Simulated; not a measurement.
**Zr3Cu: one candidate structure**

Aim: relax Zr3Cu from this start, TiAl3 (D0_22) type (I4/mmm, No. 139), and see where it ends.

Method: DFT PBE, scalar-relativistic, plane waves, PAW.

1 further run of the same task is left out (it didn't finish).

## Step 1: The system as given

Symmetry: I4/mmm, No. 139, tetragonal system. The conventional cell has a = 4.160 Å, b = 4.160 Å, c = 9.292 Å, α = 90.00°, β = 90.00°, γ = 90.00°. Around Zr (site symmetry 4/mmm) lie 4 Cu at 2.94 Å and 8 Zr at 3.12 Å. Zr (site symmetry -4m2) has 8 Zr at 2.94 to 3.12 Å and 4 Cu at 3.12 Å as nearest neighbours. Cu (site symmetry 4/mmm) is surrounded by 12 Zr at 2.94 to 3.12 Å.

Structure file:

```cif
data_structure
_symmetry_space_group_name_H-M 'P 1'
_symmetry_Int_Tables_number 1
_cell_length_a 5.4989
_cell_length_b 5.4989
_cell_length_c 5.4989
_cell_angle_alpha 135.550
_cell_angle_beta 135.550
_cell_angle_gamma 64.676
_cell_volume 80.40
loop_
_atom_site_label
_atom_site_type_symbol
_atom_site_fract_x
_atom_site_fract_y
_atom_site_fract_z
_atom_site_occupancy
Zr1 Zr 0.50000 0.50000 0.00000 1
Zr2 Zr 0.25000 0.75000 0.50000 1
Zr3 Zr 0.75000 0.25000 0.50000 1
Cu1 Cu 0.00000 0.00000 0.00000 1
```

## Step 2: Probe: one point at the start

File input.yaml:

```yaml
crystal:
  lattice:
    - [-2.0799357447, 2.0799357447, 4.646090235]
    - [2.0799357447, -2.0799357447, 4.646090235]
    - [2.0799357447, 2.0799357447, -4.646090235]
  atoms:
    - { symbol: Zr, position: [0.5, 0.5, 0.0] }
    - { symbol: Zr, position: [0.25, 0.75, 0.5] }
    - { symbol: Zr, position: [0.75, 0.25, 0.5] }
    - { symbol: Cu, position: [0.0, 0.0, 0.0] }
basis:
  ecutwfc: 420
kpoints:
  mp_grid: { grid: [6, 6, 6] }
hamiltonian:
  xc: pbe
scf:
  occupations: { method: gaussian, width: 0.1 }
  lower_state_search: "off"
output:
  forces: true
  stress: true
  eigenvalues: true
```

Run with:

```
> dft run input.yaml --threads 1 --pin off --max-ram 2560MiB --backend cpu --events-out ev --progress --plain --runs-dir out
```

Standard output:

```text
Warning: RAYON_NUM_THREADS=1 ignored (pool sized by the plan → 1); use --threads N
Engine: dft, x86_64-unknown-linux-gnu
Pseudopotentials: kind: paw
Pseudopotential: Zr, paw, valence charge 12, recommended cutoff 420 eV (normal), Zr.paw
Pseudopotential: Cu, paw, valence charge 19, recommended cutoff 420 eV (normal), Cu.paw
Functional definition: PBE
  parameter kappa = 0.804
  parameter beta = 0.06672455060314922
  exchange = pbe_x(kappa = kappa, mu = beta*pi^2/3)
  correlation = pbe_c(beta = beta)
Crystal: 4 atoms, lattice volume = 80.398 Å³
Basis set: ecut = 420 eV, 1555 PW (Γ), exchange–correlation on 80×80×80 points (8 copies of the dense FFT grid, shifted against one another)
Bands: 33, of which v1, the nominal top of the filled ones, is band 28 counted from 1 (27 counted from 0)
Symmetry: 16 space group operations
Space group: I4/mmm (ITA 139), of the structure as read, at distance tolerance 4.3e-5 Å
k-points: 30 of 216
Non-local potential: Zr, projectors of the file, l = 0: 3, l = 1: 2, l = 2: 2, l = 3: 2
Non-local potential: Cu, projectors of the file, l = 0: 3, l = 1: 2, l = 2: 3, l = 3: 1
PAW form: soft (Blöchl's): semilocal exchange-correlation on the pseudo side does not see the compensation charge
PAW one-centre angular grid: Zr, 590 points (default); XC on 64 Gauss nodes
PAW one-centre angular grid: Cu, 590 points (default); XC on 64 Gauss nodes
Initial density: superposition of atomic densities (neutral atoms: chi_scale 0, normalization atom), corrected by the library's trained network
Initial wavefunctions: pseudopotential atomic-orbital guess
Functional: x = pbe(κ = 0.804, μ = 0.2195149727645171), c = pbe(β = 0.06672455060314922)
SCF iter   1: F=—  HF=-19176.582978 eV  |F-HF|=—  |Δ(HF+E_count)|=         —  Δρ=3.39e-3  dr2=1.07e-2  ethr=1.77e-3  ⟨swp⟩=4.0  Hψ=3153  notcnv=0
preconditioner: auto → Kerker (q_TF=auto, 2.561 Å⁻¹)  [metal: Δε(μ)=0.028 eV  Ē_g=3.626 eV  σ=0.100 eV  W_gap=0.15  n_scr=30 (ndim 8)  ℏωp=19.9 eV  f_vac=0.000  D(μ)=2.64/eV (n_scr^D=14)]
SCF iter   2: F=—  HF=-19176.583437 eV  |F-HF|=—  |Δ(HF+E_count)|=   4.59e-4  Δρ=2.14e-3  dr2=4.09e-3  ethr=1.94e-5  ⟨swp⟩=2.0  Hψ=1659  notcnv=0
SCF iter   3: F=—  HF=-19176.583180 eV  |F-HF|=—  |Δ(HF+E_count)|=   2.57e-4  Δρ=5.61e-4  dr2=2.12e-4  ethr=7.44e-6  ⟨swp⟩=2.0  Hψ=1180  notcnv=0
SCF iter   4: F=—  HF=-19176.583157 eV  |F-HF|=—  |Δ(HF+E_count)|=   2.25e-5  Δρ=3.97e-4  dr2=8.91e-5  ethr=3.86e-7  ⟨swp⟩=2.1  Hψ=1640  notcnv=0
SCF iter   5: F=—  HF=-19176.583148 eV  |F-HF|=—  |Δ(HF+E_count)|=   9.74e-6  Δρ=1.43e-4  dr2=1.17e-5  ethr=1.62e-7  ⟨swp⟩=2.0  Hψ=1119  notcnv=0
SCF iter   6: F=—  HF=-19176.583146 eV  |F-HF|=—  |Δ(HF+E_count)|=   1.56e-6  Δρ=3.04e-5  dr2=5.51e-7  ethr=2.13e-8  ⟨swp⟩=2.0  Hψ=1100  notcnv=0
SCF iter   7: F=-19176.583146 eV  HF=-19176.583146 eV  |F-HF|=1.08e-8  |Δ(HF+E_count)|=   7.13e-8  Δρ=4.02e-6  dr2=1.96e-8  ethr=1.82e-10  ⟨swp⟩=6.0  Hψ=3753  notcnv=0
SCF 1 converged in 7 iterations: F = -19176.583146 eV  dr2 = 1.96e-8
SCF converged after 7 iterations
Free energy (F): -19176.583146 eV
Harris-Foulkes:  -19176.583146 eV  (|F-HF|=1.08e-8)
Internal energy: -19176.569952 eV  (E = F + TS)
E sigma→0 (E₀):  -19176.576549 eV
Entropy (-TS):   -0.013194 eV (-3.299 meV/atom)
Fermi energy:    14.356915 eV
--- Per-component energies (eV) ---
  E_band       = -670.020547
  E_kinetic    = 1299.940436
  E_local      = -6952.471970  (includes V_loc(G=0)·N_el)
  E_nonlocal   = 628.219987
  E_hartree    = 2865.449071
  E_xc         = -574.816302
  E_vxc        = -688.781455  (∫ρ·V_xc dr)
  E_paw        = -10522.271216  (= ΣΔE_a)
  E_vpaw       = -687.818962  (= ΣTr[D̂ρ^β])
  E_aug_tail   = 0.000355  (compensation charges beyond the density's cutoff)
  E_ewald      = -5920.620312
  E_smearing   = -0.013194  (= −TS)
  E_closure    = -0.000000  (closes the sum)
  Σ components = -19176.583146   (vs F -19176.583146, Δ=0.00e0)
--- Forces (eV/Å), atoms counted from 1 ---
  atom   1  Zr    -0.00000000     0.00000000     0.00000000
  atom   2  Zr     0.00000000     0.00000000     0.00000000
  atom   3  Zr     0.00000000     0.00000000     0.00000000
  atom   4  Cu     0.00000000     0.00000000    -0.00000000
  max |Σ_I F_I| component: 4.34e-19 eV/Å
--- Stress (GPa, compression-positive) ---
        1.625875      -0.000000       0.000000
       -0.000000       1.625875       0.000000
        0.000000      -0.000000      -2.834909
  P = ⅓ Tr σ = 0.1389 GPa (1.389 kbar)
--- Band table (eV; the first three rows and the last of 30) ---
  k-point 0: bands = ["-98.1518", "-55.5119", "-55.5119", "-55.4932", "-34.1799", "-33.9799", "-33.7909", "-12.6179", "-12.4661", "-12.4661", "-12.2089", "-12.2089", "-11.8962", "-11.6919", "-11.5095", "-11.5095", "8.2760", "10.8898", "11.2834", "11.2898", "11.6938", "11.6938", "11.8993", "12.6552", "13.2568", "13.8084", "13.8084", "15.1149", "15.1800", "15.1800", "16.2811", "16.7815", "17.2800"]
  k-point 1: bands = ["-98.1518", "-55.5119", "-55.5119", "-55.4932", "-34.1608", "-33.9671", "-33.8219", "-12.6611", "-12.4063", "-12.2957", "-12.2243", "-12.2206", "-11.8420", "-11.7941", "-11.7165", "-11.4890", "8.9025", "11.2048", "11.4623", "11.4807", "11.5964", "11.7195", "12.3982", "12.5108", "13.2118", "13.7430", "14.1602", "14.7025", "14.9522", "15.2086", "15.2250", "16.9993", "17.3244"]
  k-point 2: bands = ["-98.1518", "-55.5119", "-55.5119", "-55.4932", "-34.1294", "-33.9341", "-33.8832", "-12.7624", "-12.4286", "-12.3875", "-12.2233", "-12.1935", "-11.8123", "-11.7706", "-11.7043", "-11.4508", "10.2997", "11.2395", "11.2985", "11.6337", "11.6842", "11.7647", "11.8421", "13.5926", "13.6175", "13.7985", "14.0173", "14.3482", "14.6645", "14.9571", "15.6789", "16.0229", "17.3551"]
  k-point 29: bands = ["-98.1518", "-55.5119", "-55.5119", "-55.4932", "-34.1204", "-34.0408", "-33.7911", "-12.5864", "-12.5864", "-12.1785", "-12.1663", "-12.0570", "-12.0570", "-11.8850", "-11.5340", "-11.5340", "9.8073", "10.6747", "10.9196", "10.9264", "11.2867", "11.2867", "11.4395", "12.3284", "13.1767", "13.6450", "13.6450", "14.1352", "14.9967", "16.9498", "17.3262", "17.3262", "17.3850"]
```

Wall time 8.8 s (1 thread of an x86-64 CPU, shared host); peak memory 0.43 GiB.

The probe gives pressure 0.1 GPa, largest force 0.00 eV/Å, gap on this mesh none (metal). The gap decides the next run's mesh: 16×16×16 points.

(Continued in part 2 of 2.)
